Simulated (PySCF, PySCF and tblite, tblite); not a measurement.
# C₅H₈FNO₂: a path driven as rotation about a bond, and NMR exchange, part 2 of 2

PySCF and tblite. Atoms count from 0. The steps go on from the part before.

## Step 9: Shieldings, end: PBE0/pcSseg-1

The job: settings as JSON, then the geometry in Å.

```
{"job": {"kind": "nmr", "xc": "PBE0", "basis": "pcSseg-1", "pop": false}, "charge": 0, "multiplicity": 1}
C      3.097237    -1.133673    -0.100719
C      2.438710     0.015830    -0.070071
F      3.092606     1.175692    -0.162338
N      1.063510     0.137476     0.052925
C      0.306147     1.272817     0.102245
O      0.714035     2.403333     0.047795
C     -1.185184     0.959453     0.239220
O     -1.425012    -0.427035     0.291366
C     -2.791655    -0.744315     0.408806
H      2.584030    -2.071937    -0.027204
H      4.164986    -1.143676    -0.199688
H      0.547192    -0.731314     0.116339
H     -1.550074     1.457543     1.150100
H     -1.703361     1.416783    -0.617164
H     -3.359156    -0.369503    -0.450381
H     -3.217774    -0.323416     1.326386
H     -2.855637    -1.829842     0.442202
```

The program printed:

```text
coarse grid: 14712 points
cycle   1  E = -499.4647647690  dE =  1.561e+00  |g| = 1.065e+00  |ddm| = 3.666e+00
cycle   2  E = -498.8334060596  dE =  6.314e-01  |g| = 2.094e+00  |ddm| = 2.539e+00
cycle   3  E = -499.6679686666  dE = -8.346e-01  |g| = 2.851e-01  |ddm| = 1.930e+00
cycle   4  E = -499.6818422775  dE = -1.387e-02  |g| = 1.109e-01  |ddm| = 2.759e-01
cycle   5  E = -499.6839256928  dE = -2.083e-03  |g| = 2.755e-02  |ddm| = 9.004e-02
cycle   6  E = -499.6840783164  dE = -1.526e-04  |g| = 7.711e-03  |ddm| = 2.549e-02
cycle   7  E = -499.6840876110  dE = -9.295e-06  |g| = 2.634e-03  |ddm| = 6.029e-03
final grid: 144032 points
cycle   8  E = -499.7638597085  dE = -2.284e-05  |g| = 1.609e-02  |ddm| = 3.030e-02
cycle   9  E = -499.7637426510  dE =  1.171e-04  |g| = 2.986e-02  |ddm| = 2.990e-02
cycle  10  E = -499.7639063530  dE = -1.637e-04  |g| = 3.120e-03  |ddm| = 2.124e-02
cycle  11  E = -499.7639081129  dE = -1.760e-06  |g| = 4.373e-04  |ddm| = 2.188e-03
cycle  12  E = -499.7639081443  dE = -3.140e-08  |g| = 1.562e-04  |ddm| = 4.598e-04
cycle  13  E = -499.7639081494  dE = -5.088e-09  |g| = 3.414e-05  |ddm| = 1.526e-04
cycle  14  E = -499.7639081496  dE = -2.373e-10  |g| = 1.326e-05  |ddm| = 4.141e-05
converged SCF energy = -499.7639081496

GIAO shielding tensors (ppm)
atom      isotropic    diamagn.    paramagn.     s11        s22        s33       span
  0 C      114.759     256.781    -142.021     41.470    140.787    162.019    120.549
  1 C       20.643     245.714    -225.071    -80.886     70.312     72.503    153.389
  2 F      278.964     473.007    -194.043    184.624    291.880    360.388    175.764
  3 N      117.964     336.462    -218.498      0.568    167.763    185.562    184.995
  4 C       23.488     246.817    -223.329    -74.287     57.370     87.382    161.668
  5 O      -92.451     398.517    -490.968   -425.066   -223.977    371.689    796.755
  6 C      111.028     248.414    -137.386     85.938     90.925    156.222     70.285
  7 O      322.353     403.900     -81.547    276.314    329.150    361.595     85.281
  8 C      126.095     241.510    -115.415     95.645     98.664    183.976     88.331
  9 H       28.231      32.751      -4.520     25.722     27.100     31.871      6.149
 10 H       27.756      26.992       0.764     25.049     26.098     32.122      7.074
 11 H       23.987      38.977     -14.991     16.454     23.613     31.894     15.440
 12 H       27.941      29.949      -2.008     24.804     27.104     31.915      7.112
 13 H       27.948      30.357      -2.409     24.836     27.103     31.906      7.070
 14 H       28.267      27.895       0.372     24.616     25.745     34.439      9.823
 15 H       28.266      27.591       0.675     24.628     25.723     34.448      9.819
 16 H       27.741      28.706      -0.965     23.591     25.532     34.101     10.510
```

Run time: 28 s. Hardware: 1 thread of Arm Neoverse V2, shared host; peak memory 0.86 GiB.

In short: HOMO -6.75 eV, LUMO -0.26 eV; dipole 5.12 D.

## Step 10: Barriers, rates and exchange

The job: settings as JSON, then the geometry in Å.

```
{"job": {"smiles": "C=C(F)NC(=O)COC", "charge": 0, "mult": 1, "motion": "rotation", "what": "enamine", "atoms": [1, 3], "drives": [{"terms": [["t", [0, 1, 3, 4], 0.25], ["t", [0, 1, 3, 11], 0.25], ["t", [2, 1, 3, 4], 0.25], ["t", [2, 1, 3, 11], 0.25]], "by": 180, "n": 12}], "flip": [1, 3], "study": "path", "level": {"kind": "nmr", "xc": "PBE0", "basis": "pcSseg-1"}, "fields": [80, 250, 800], "first": 1, "seed": 39, "kind": "path"}, "charge": 0, "multiplicity": 1}
C      3.378173    -0.009025     0.047358
C      2.292243    -0.587754    -0.430961
F      2.377177    -1.602368    -1.323591
N      0.960767    -0.318396    -0.157864
C      0.473048     0.627178     0.684973
O      1.141313     1.392910     1.338210
C     -1.052381     0.640482     0.738374
O     -1.604813    -0.340266    -0.105272
C     -3.012124    -0.358631    -0.081352
H      3.296105     0.793014     0.753551
H      4.349252    -0.338761    -0.268926
H      0.275912    -0.889269    -0.640607
H     -1.355177     0.478538     1.784280
H     -1.391569     1.647098     0.449401
H     -3.425228     0.599597    -0.416100
H     -3.387187    -0.574876     0.925382
H     -3.322510    -1.147441    -0.763211
```

The program printed:

```text
stationary points (kcal/mol above the start)
  n  kind          group   xTB      DFT    lowest mode
  0  minimum      Cs       0.00     0.00      46.7
  1  saddle       C1       6.52     5.18     -66.0
  2  minimum      Cs       4.44     4.82      30.5

GFN2-xTB energies: T/K, barrier G, reaction G (kcal/mol), k forward, k back (1/s)
 150.00     6.21     4.35   5.62e+03   1.22e+10
 200.00     6.29     4.32   1.12e+06   5.91e+10
 250.00     6.38     4.30   2.74e+07   1.56e+11
 298.15     6.48     4.27   2.19e+08   2.97e+11
 350.00     6.60     4.25    1.1e+09   4.94e+11
 400.00     6.72     4.22   3.53e+09   7.18e+11
 500.00     6.99     4.18   1.84e+10   1.23e+12

PBE0/pcSseg-1 + D3(BJ) energies: T/K, barrier G, reaction G (kcal/mol), k forward, k back (1/s)
 150.00     4.88     4.74   4.92e+05   3.93e+12
 200.00     4.96     4.71    3.2e+07   4.47e+12
 250.00     5.05     4.68   4.01e+08   4.97e+12
 298.15     5.15     4.66   2.08e+09   5.41e+12
 350.00     5.27     4.63   7.49e+09   5.85e+12
 400.00     5.39     4.61   1.89e+10   6.25e+12
 500.00     5.66     4.57   7.02e+10   6.96e+12
```

Barriers by level (kcal/mol; entropies in cal/(mol K)). Zero-point and thermal terms come from xTB in every row. ΔG‡ leaves symmetry out; the rate counts equivalent paths (a factor of 2); effective ΔG‡, where given, is the barrier that would give that rate by Eyring's equation alone:

| level | ΔE‡ | with zero-point | ΔH‡ | ΔS‡ | ΔG‡ (298 K) | ΔE of reaction | k at 298 K (1/s) | effective ΔG‡ |
| --- | --- | --- | --- | --- | --- | --- | --- | --- |
| GFN2-xTB | 6.52 | 6.07 | 5.70 | -2.6 | 6.48 | 4.44 | 2.2e+08 | 6.07 |
| PBE0/pcSseg-1 + D3(BJ) | 5.18 | 4.74 | 4.36 | -2.6 | 5.15 | 4.82 | 2.1e+09 | 4.74 |

Sites that the driver pairs across this motion, and where their lines would merge (no couplings; faster rotations or exchange between molecules can average them sooner):

| nucleus | sites: shielding (ppm) | proton frequency (MHz) | spread (Hz) | coalescence (K) | lines at 298 K |
| --- | --- | --- | --- | --- | --- |
| 19F | F2: 270.6; F2 (end): 279.0 | 800 | 6287 | not given | – |
| 1H | H9: 26.10; H9 (end): 28.23 | 800 | 1702 | not given | – |
| 13C | C0: 107.9; C0 (end): 114.8 | 800 | 1379 | not given | – |
| 13C | C1: 25.5; C1 (end): 20.6 | 800 | 968 | not given | – |
| 13C | C4: 20.3; C4 (end): 23.5 | 800 | 649 | not given | – |
| 1H | H10: 27.28; H10 (end): 27.76 | 800 | 385 | not given | – |
| 17O | O5: -89.4; O5 (end): -92.5 | 800 | 335 | not given | – |
| 17O | O7: 323.7; O7 (end): 322.4 | 800 | 142 | not given | – |

A dash: the driver gave no coalescence for this row (it judged the minor form too scarce).

Rows that set an atom against itself at the end compare its shielding in the two forms.

Lines of quadrupolar nuclei are broad, so their coalescence could hardly be seen.

## Step 11: Results

The summary covers parts 1 to 2.

```
                        quantity                             value
barrier (PBE0/pcSseg-1 + D3(BJ))  ΔE‡ 5.2, ΔG‡(298 K) 5.2 kcal/mol
              barrier (GFN2-xTB)                  ΔE‡ 6.5 kcal/mol
                   rate at 298 K                       2.1e+09 s⁻¹
                 end of the path       4.8 kcal/mol from the start
```

**Reading.** The barrier is 5.2 kcal/mol at the DFT level (xTB: 6.5); with thermal terms and the count of paths the DFT value gives a rate of 2.1e+09 s⁻¹ at 298 K. An error of 1.4 kcal/mol changes that rate tenfold.
